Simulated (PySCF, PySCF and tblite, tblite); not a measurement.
# C₂H₁₁NSi₃: a scan of pyramidal angle, part 3 of 3

PySCF and tblite. Atoms count from 0. Earlier steps stand in the parts before.

## (11) Shieldings, coordinate held at -0.4: PBE0/pcSseg-1

What the job is given:

```
{"job": {"kind": "nmr", "xc": "PBE0", "basis": "pcSseg-1", "every": 1, "pop": false}, "charge": 0, "multiplicity": 1}
C     -2.615920     0.226460    -0.076118
N     -1.252667    -0.198552     0.006341
C     -0.283854     0.726534     0.565191
Si     1.281529    -0.384161     0.342184
Si     2.944222     0.627171    -0.904950
Si    -0.493396    -1.665097    -0.469234
H     -3.028235     0.437563     0.918987
H     -3.211756    -0.556831    -0.539802
H     -2.708199     1.139576    -0.677980
H     -0.537701     0.982666     1.600810
H     -0.273757     1.667517    -0.000366
H      1.770635    -0.747362     1.692260
H      2.500464     0.985811    -2.255322
H      4.072265    -0.294418    -1.065141
H      3.503074     1.854028    -0.326398
H     -0.642757    -1.953330    -1.907865
H     -1.053163    -2.836473     0.228263
```

The program printed:

```text
coarse grid: 14928 points
cycle   1  E = -1005.3933145799  dE =  3.897e-01  |g| = 3.708e-01  |ddm| = 3.673e+00
cycle   2  E = -1005.3509158871  dE =  4.240e-02  |g| = 5.594e-01  |ddm| = 1.091e+00
cycle   3  E = -1005.4279786697  dE = -7.706e-02  |g| = 6.650e-02  |ddm| = 7.473e-01
cycle   4  E = -1005.4287356751  dE = -7.570e-04  |g| = 2.508e-02  |ddm| = 6.793e-02
cycle   5  E = -1005.4288701604  dE = -1.345e-04  |g| = 6.277e-03  |ddm| = 2.313e-02
cycle   6  E = -1005.4288786706  dE = -8.510e-06  |g| = 1.331e-03  |ddm| = 7.070e-03
final grid: 128280 points
cycle   7  E = -1005.4603437209  dE = -1.907e-05  |g| = 6.952e-03  |ddm| = 2.086e-02
cycle   8  E = -1005.4603321458  dE =  1.158e-05  |g| = 9.537e-03  |ddm| = 1.783e-02
cycle   9  E = -1005.4603557436  dE = -2.360e-05  |g| = 1.116e-03  |ddm| = 1.130e-02
cycle  10  E = -1005.4603559914  dE = -2.478e-07  |g| = 2.576e-04  |ddm| = 1.142e-03
cycle  11  E = -1005.4603560041  dE = -1.270e-08  |g| = 5.351e-05  |ddm| = 2.388e-04
cycle  12  E = -1005.4603560048  dE = -6.514e-10  |g| = 1.966e-05  |ddm| = 7.148e-05
converged SCF energy = -1005.4603560048

GIAO shielding tensors (ppm)
atom      isotropic    diamagn.    paramagn.     s11        s22        s33       span
  0 C      142.988     242.125     -99.137    119.359    121.992    187.614     68.256
  1 N      244.344     331.672     -87.328    181.003    242.858    309.172    128.169
  2 C      141.976     251.049    -109.073    116.913    122.738    186.277     69.365
  3 Si     429.158     882.007    -452.848    392.860    419.612    475.003     82.143
  4 Si     464.167     879.797    -415.631    446.488    462.120    483.891     37.403
  5 Si     375.447     881.696    -506.248    317.263    343.475    465.603    148.340
  6 H       29.061      28.342       0.719     24.587     26.747     35.848     11.260
  7 H       29.223      28.571       0.652     24.703     27.012     35.955     11.253
  8 H       29.136      28.868       0.268     24.667     27.050     35.692     11.025
  9 H       28.561      32.440      -3.879     25.180     26.542     33.962      8.782
 10 H       28.898      33.324      -4.426     25.347     27.459     33.887      8.541
 11 H       27.158      30.045      -2.887     23.514     25.766     32.194      8.680
 12 H       28.059      29.006      -0.947     24.560     26.285     33.330      8.770
 13 H       28.250      28.188       0.061     24.812     25.808     34.129      9.317
 14 H       28.036      28.525      -0.490     24.706     25.658     33.742      9.036
 15 H       26.097      30.232      -4.135     23.298     23.679     31.313      8.014
 16 H       26.004      29.901      -3.897     22.561     23.870     31.581      9.020
```

Wall time 34 s (1 thread of Intel Xeon Platinum 8259CL at 2.50GHz, shared host); peak memory 0.84 GiB.

This run: HOMO -6.22 eV, LUMO -0.65 eV; dipole 0.64 D.

## (12) Shieldings, coordinate held at 0.5: PBE0/pcSseg-1

What the job is given:

```
{"job": {"kind": "nmr", "xc": "PBE0", "basis": "pcSseg-1", "every": 1, "pop": false}, "charge": 0, "multiplicity": 1}
C     -2.613553     0.226612    -0.073753
N     -1.247535    -0.192668    -0.003824
C     -0.281522     0.728904     0.565932
Si     1.284880    -0.380152     0.341779
Si     2.945966     0.630483    -0.907638
Si    -0.489413    -1.663388    -0.469027
H     -3.016679     0.433123     0.926436
H     -3.209255    -0.558573    -0.534826
H     -2.714443     1.140761    -0.672708
H     -0.539320     0.976151     1.602980
H     -0.270624     1.675413     0.009748
H      1.771443    -0.744870     1.692545
H      2.498455     0.992401    -2.255770
H      4.071789    -0.293246    -1.073829
H      3.506890     1.856069    -0.328559
H     -0.642649    -1.952019    -1.906980
H     -1.047611    -2.834812     0.231910
```

The program printed:

```text
coarse grid: 14928 points
cycle   1  E = -1005.3932813453  dE =  3.882e-01  |g| = 3.710e-01  |ddm| = 3.673e+00
cycle   2  E = -1005.3507593688  dE =  4.252e-02  |g| = 5.599e-01  |ddm| = 1.092e+00
cycle   3  E = -1005.4279793186  dE = -7.722e-02  |g| = 6.649e-02  |ddm| = 7.484e-01
cycle   4  E = -1005.4287354963  dE = -7.562e-04  |g| = 2.510e-02  |ddm| = 6.786e-02
cycle   5  E = -1005.4288702263  dE = -1.347e-04  |g| = 6.290e-03  |ddm| = 2.316e-02
cycle   6  E = -1005.4288787728  dE = -8.547e-06  |g| = 1.329e-03  |ddm| = 7.067e-03
final grid: 128280 points
cycle   7  E = -1005.4603637057  dE = -1.907e-05  |g| = 6.956e-03  |ddm| = 2.088e-02
cycle   8  E = -1005.4603520700  dE =  1.164e-05  |g| = 9.554e-03  |ddm| = 1.786e-02
cycle   9  E = -1005.4603757402  dE = -2.367e-05  |g| = 1.117e-03  |ddm| = 1.132e-02
cycle  10  E = -1005.4603759882  dE = -2.480e-07  |g| = 2.579e-04  |ddm| = 1.140e-03
cycle  11  E = -1005.4603760010  dE = -1.275e-08  |g| = 5.351e-05  |ddm| = 2.394e-04
cycle  12  E = -1005.4603760016  dE = -6.482e-10  |g| = 1.968e-05  |ddm| = 7.147e-05
converged SCF energy = -1005.4603760016

GIAO shielding tensors (ppm)
atom      isotropic    diamagn.    paramagn.     s11        s22        s33       span
  0 C      142.881     242.183     -99.302    119.352    121.791    187.500     68.148
  1 N      244.219     331.674     -87.455    180.855    242.649    309.155    128.300
  2 C      141.979     251.035    -109.056    116.949    122.734    186.254     69.305
  3 Si     429.066     882.010    -452.944    393.301    419.157    474.740     81.439
  4 Si     464.130     879.796    -415.666    446.449    462.247    483.692     37.243
  5 Si     375.425     881.703    -506.277    317.468    343.580    465.228    147.760
  6 H       29.062      28.362       0.700     24.605     26.769     35.810     11.205
  7 H       29.216      28.583       0.634     24.698     27.009     35.942     11.244
  8 H       29.118      28.865       0.254     24.637     27.016     35.702     11.065
  9 H       28.573      32.453      -3.880     25.224     26.552     33.943      8.720
 10 H       28.888      33.308      -4.420     25.333     27.429     33.903      8.570
 11 H       27.156      30.046      -2.891     23.514     25.766     32.187      8.673
 12 H       28.054      29.009      -0.955     24.556     26.286     33.321      8.765
 13 H       28.242      28.180       0.062     24.806     25.801     34.119      9.314
 14 H       28.033      28.520      -0.487     24.700     25.654     33.745      9.045
 15 H       26.099      30.240      -4.141     23.278     23.686     31.335      8.057
 16 H       25.992      29.895      -3.903     22.568     23.859     31.549      8.982
```

Run time: 35 s. Hardware: 1 thread of Intel Xeon Platinum 8259CL at 2.50GHz, shared host; peak memory 0.84 GiB.

Key values: HOMO -6.22 eV, LUMO -0.65 eV; dipole 0.64 D.

## (13) Shieldings, coordinate held at 1.4: PBE0/pcSseg-1

What the job is given:

```
{"job": {"kind": "nmr", "xc": "PBE0", "basis": "pcSseg-1", "every": 1, "pop": false}, "charge": 0, "multiplicity": 1}
C     -2.612915     0.225797    -0.072978
N     -1.245267    -0.188195    -0.012940
C     -0.281058     0.729466     0.565687
Si     1.284654    -0.380263     0.343701
Si     2.944635     0.629005    -0.909200
Si    -0.489577    -1.663377    -0.466866
H     -3.011711     0.428082     0.929543
H     -3.208204    -0.560072    -0.532881
H     -2.721652     1.141778    -0.667488
H     -0.542660     0.972222     1.602329
H     -0.267441     1.677880     0.013406
H      1.772552    -0.742503     1.694189
H      2.502859     0.991769    -2.259193
H      4.069699    -0.296015    -1.072809
H      3.507873     1.853061    -0.329142
H     -0.639950    -1.952558    -1.904495
H     -1.049420    -2.835509     0.231479
```

The program printed:

```text
coarse grid: 14928 points
cycle   1  E = -1005.3932464005  dE =  3.903e-01  |g| = 3.710e-01  |ddm| = 3.673e+00
cycle   2  E = -1005.3508103253  dE =  4.244e-02  |g| = 5.597e-01  |ddm| = 1.091e+00
cycle   3  E = -1005.4279472076  dE = -7.714e-02  |g| = 6.664e-02  |ddm| = 7.480e-01
cycle   4  E = -1005.4287077270  dE = -7.605e-04  |g| = 2.511e-02  |ddm| = 6.803e-02
cycle   5  E = -1005.4288425301  dE = -1.348e-04  |g| = 6.289e-03  |ddm| = 2.316e-02
cycle   6  E = -1005.4288510804  dE = -8.550e-06  |g| = 1.327e-03  |ddm| = 7.078e-03
final grid: 128280 points
cycle   7  E = -1005.4603236433  dE = -1.914e-05  |g| = 6.967e-03  |ddm| = 2.088e-02
cycle   8  E = -1005.4603119214  dE =  1.172e-05  |g| = 9.582e-03  |ddm| = 1.791e-02
cycle   9  E = -1005.4603357123  dE = -2.379e-05  |g| = 1.120e-03  |ddm| = 1.136e-02
cycle  10  E = -1005.4603359613  dE = -2.489e-07  |g| = 2.575e-04  |ddm| = 1.138e-03
cycle  11  E = -1005.4603359740  dE = -1.273e-08  |g| = 5.348e-05  |ddm| = 2.396e-04
cycle  12  E = -1005.4603359746  dE = -6.467e-10  |g| = 1.966e-05  |ddm| = 7.128e-05
converged SCF energy = -1005.4603359746

GIAO shielding tensors (ppm)
atom      isotropic    diamagn.    paramagn.     s11        s22        s33       span
  0 C      142.967     242.146     -99.180    119.540    121.764    187.597     68.057
  1 N      244.260     331.631     -87.371    180.948    242.625    309.206    128.258
  2 C      142.091     251.026    -108.935    117.042    122.929    186.301     69.259
  3 Si     429.102     882.002    -452.900    393.743    419.014    474.549     80.806
  4 Si     464.122     879.774    -415.653    446.096    462.540    483.730     37.634
  5 Si     375.486     881.706    -506.220    317.612    343.365    465.483    147.871
  6 H       29.080      28.374       0.706     24.636     26.801     35.804     11.168
  7 H       29.225      28.581       0.644     24.700     27.015     35.959     11.259
  8 H       29.119      28.850       0.268     24.623     26.995     35.738     11.115
  9 H       28.600      32.471      -3.871     25.266     26.585     33.950      8.684
 10 H       28.883      33.297      -4.414     25.322     27.404     33.923      8.601
 11 H       27.166      30.046      -2.880     23.525     25.775     32.198      8.673
 12 H       28.048      28.986      -0.938     24.552     26.269     33.324      8.772
 13 H       28.242      28.169       0.073     24.804     25.804     34.119      9.315
 14 H       28.032      28.507      -0.475     24.694     25.655     33.748      9.054
 15 H       26.109      30.253      -4.143     23.276     23.692     31.359      8.083
 16 H       25.995      29.896      -3.901     22.588     23.862     31.536      8.948
```

It took 34 s on 1 thread of Intel Xeon Platinum 8259CL at 2.50GHz, shared host; peak memory 0.84 GiB.

This run: HOMO -6.22 eV, LUMO -0.65 eV; dipole 0.66 D.

## (14) The scan in numbers

What the job is given:

```
{"job": {"smiles": "CN1C[SiH]([SiH3])[SiH2]1", "charge": 0, "mult": 1, "motion": "pyramidal angle", "what": "nitrogen in a small ring", "atoms": [1], "drives": [{"terms": [["t", [5, 0, 2, 1], 0.3333333333333333], ["t", [0, 2, 5, 1], 0.3333333333333333], ["t", [2, 5, 0, 1], 0.3333333333333333]], "values": [-1.3, -1, -0.7, -0.35, 0, 0.35, 0.7, 1, 1.3], "scaled": true}], "study": "scan", "seed": 831, "jobs": [{"kind": "nmr", "xc": "PBE0", "basis": "pcSseg-1", "every": 1}], "xc": "PBE0", "basis": "pcSseg-1", "kind": "scan"}, "charge": 0, "multiplicity": 1}
C     -2.615809     0.224606    -0.070358
N     -1.247783    -0.189599    -0.011802
C     -0.283191     0.728227     0.566670
Si     1.283424    -0.380619     0.342284
Si     2.945275     0.627518    -0.908563
Si    -0.490663    -1.663844    -0.467298
H     -3.013251     0.427930     0.932488
H     -3.213242    -0.561267    -0.527839
H     -2.724541     1.139543    -0.666732
H     -0.544149     0.970344     1.604029
H     -0.270705     1.676830     0.014248
H      1.775400    -0.741459     1.691638
H      2.501334     0.990086    -2.257603
H      4.069719    -0.298052    -1.072277
H      3.509015     1.851242    -0.328833
H     -0.640738    -1.952312    -1.905525
H     -1.047092    -2.837143     0.231238
```

The program printed:

```text
coordinate    xTB      DFT (kcal/mol)
    -1.70    0.022    0.077
    -1.30    0.018    0.042
    -0.90    0.013    0.026
    -0.40    0.008    0.013
     0.00    0.005    0.016
     0.50    0.003    0.000
     1.00    0.000    0.019
     1.40    0.000    0.024
     1.80    0.000    0.004
```

```
coordinate (°)  DFT energy (kcal/mol)     H9    H10    Si3     H8     H6
          -1.7                   0.08  28.55  28.92  429.2  29.15  29.04
          -1.3                   0.04  28.55  28.91  429.5  29.15  29.04
          -0.9                   0.03  28.56  28.91  429.3  29.14  29.05
          -0.4                   0.01  28.56  28.90  429.2  29.14  29.06
           0.0                   0.02  28.57  28.89  429.2  29.12  29.06
           0.5                   0.00  28.57  28.89  429.1  29.12  29.06
           1.0                   0.02  28.59  28.88  429.1  29.12  29.08
           1.4                   0.02  28.60  28.88  429.1  29.12  29.08
           1.8                   0.00  28.59  28.87  429.1  29.10  29.08
```

## (15) Results

This closing draws on all 3 parts.

```
                   quantity                        value
energy range along the scan  DFT 0.08, xTB 0.02 kcal/mol
             range of σ(H9)           28.55 to 28.60 ppm
```

What this shows: The DFT energy changes by 0.08 kcal/mol over the points computed, against kT of 0.59 kcal/mol at 298 K.
